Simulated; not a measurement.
**TaF5 (tantalum pentafluoride) at BLYP/def2-SVP (core potential)**

Aim: the vertical ionisation energy of TaF5 (tantalum pentafluoride) at BLYP/def2-SVP (core potential), from 2 runs. 

The results are computed with an electronic-structure code.

2 further runs of the same task are left out: 2 that didn't finish.

## Step 1: The molecule

The species is TaF5 (6 atoms), meant as a singlet with charge 0. As SMILES, `F[Ta](F)(F)(F)F`. The coordinates come from a PBE0-D4/def2-TZVP relaxation.

Bond lengths: F1–Ta2 1.876 Å, Ta2–F3 1.846 Å, Ta2–F4 1.846 Å, Ta2–F5 1.876 Å, Ta2–F6 1.846 Å. Angles: F1–Ta2–F3 90.0°, F1–Ta2–F4 90.0°, F1–Ta2–F5 180.0°, F1–Ta2–F6 90.0°, F3–Ta2–F4 120.0°, F3–Ta2–F5 90.0°, F3–Ta2–F6 120.0°, F4–Ta2–F5 90.0°, F4–Ta2–F6 120.0°, F5–Ta2–F6 90.0°.

## Step 2: The energy at BLYP/def2-SVP (core potential)

The input, molecule.yaml:

```yaml
crystal:
  periodic: [false, false, false]
  atoms:
    - symbol: F
      position_ang: [-1.030170, -1.289830, 0.890600]
    - symbol: Ta
      position_ang: [0.000080, -0.000050, 0.000020]
    - symbol: F
      position_ang: [1.542230, -0.861760, 0.535750]
    - symbol: F
      position_ang: [-0.806180, -0.458120, -1.596180]
    - symbol: F
      position_ang: [1.030090, 1.290020, -0.890420]
    - symbol: F
      position_ang: [-0.736030, 1.319740, 1.060250]
basis:
  gaussian:
    orbitals: def2-SVP
hamiltonian:
  xc: {name: BLYP}
accuracy: high
output: {orbitals: {seedname: orbitals}}
```

Launch:

```bash
$ dft run molecule.yaml --threads 1 --pin off --max-ram 3480MiB --events-out events.jsonl --progress --plain --runs-dir runs
```

Log:

```text
Warning: RAYON_NUM_THREADS=1 ignored (pool sized by the plan → 1); use --threads N
Functional definition: BLYP
  name "BLYP"
  parameter beta = 0.0042
  parameter a = 0.04918
  parameter b = 0.132
  parameter c = 0.2533
  parameter d = 0.349
  exchange = b88_x(beta = beta)
  correlation = lyp_c(a = a, b = b, c = c, d = d)
2159 factors; integrals over basis functions are off by at most 1.5e-8 eV
mean field evaluation 1: about -15123.4618 eV, gradient 8.0e1 eV
mean field evaluation 2: about -15012.3885 eV, gradient 2.7e2 eV
mean field evaluation 4: about -15133.2432 eV, gradient 1.8e1 eV
mean field evaluation 8: about -15133.7678 eV, gradient 7.2e-1 eV
mean field evaluation 16: about -15133.7687 eV, gradient 6.4e-5 eV
mean field -15133.76873917 eV, -556.1557431275 hartree, gradient 4.4e-8 eV, S^2 0.000000; 0 other end points of the search recorded, 0 dependent functions left out
reference -15133.76879342 eV, -556.1557451214 hartree; 29, 29 occupied and 73, 73 virtual orbitals, 2159 factors
Total energy: -15133.76879342 eV, -556.1557451214 hartree
```

It took 5.4 s on 1 thread of Intel Xeon 6975P-C (Granite Rapids), shared host; peak memory 0.3 GiB.

## Step 3: The doublet cation

The input, input.yaml:

```yaml
basis:
  gaussian: {orbitals: def2-SVP}
crystal:
  periodic: [false, false, false]
  atoms:
    - {symbol: F, position_ang: [-1.030170, -1.289830, 0.890600]}
    - {symbol: Ta, position_ang: [0.000080, -0.000050, 0.000020]}
    - {symbol: F, position_ang: [1.542230, -0.861760, 0.535750]}
    - {symbol: F, position_ang: [-0.806180, -0.458120, -1.596180]}
    - {symbol: F, position_ang: [1.030090, 1.290020, -0.890420]}
    - {symbol: F, position_ang: [-0.736030, 1.319740, 1.060250]}
total_charge: 1
magnetization: {spin_polarized: true, initial_magnetization: 1}
hamiltonian: {xc: {name: BLYP}}
accuracy: high
output: {orbitals: {seedname: orbitals}}
```

Launch:

```bash
$ dft run input.yaml --threads 1 --pin off --max-ram 3480MiB --events-out events.jsonl --progress --plain --runs-dir runs
```

Log (excerpt; [...] marks lines left out):

```text
Warning: RAYON_NUM_THREADS=1 ignored (pool sized by the plan → 1); use --threads N
[... 2 set-up lines as earlier in the session ...]
[...]
2159 factors; integrals over basis functions are off by at most 1.5e-8 eV
[...]
mean field -15120.37342906 eV, -555.6634745607 hartree, gradient 1.0e-8 eV, S^2 0.753175; 20 other end points of the search recorded, 0 dependent functions left out
reference -15120.37348652 eV, -555.6634766722 hartree; 29, 28 occupied and 73, 74 virtual orbitals, 2159 factors
Total energy: -15120.37348652 eV, -555.6634766722 hartree
```

Wall time 1.7 min (1 thread of Intel Xeon 6975P-C (Granite Rapids), shared host); peak memory 0.42 GiB.

## Step 4: What came out

Level: BLYP/def2-SVP (core potential).

| quantity | value |
| --- | --- |
| singlet TaF5: total energy | -556.15575 Eh |
| singlet TaF5: HOMO energy | -9.90 eV |
| singlet TaF5: LUMO energy | -3.09 eV |
| singlet TaF5: HOMO–LUMO gap | 6.80 eV |
| doublet cation: total energy | -555.66348 Eh |
| doublet cation: HOMO energy (highest over α and β) | -16.84 eV |
| doublet cation: ⟨S²⟩ | 0.753 |
| vertical ionisation energy (to the doublet cation) | 13.395 eV |

Removing an electron at fixed nuclei costs 13.40 eV (1292 kJ/mol). The negative HOMO energy of the first species, 9.90 eV, lies 3.50 eV below that difference.
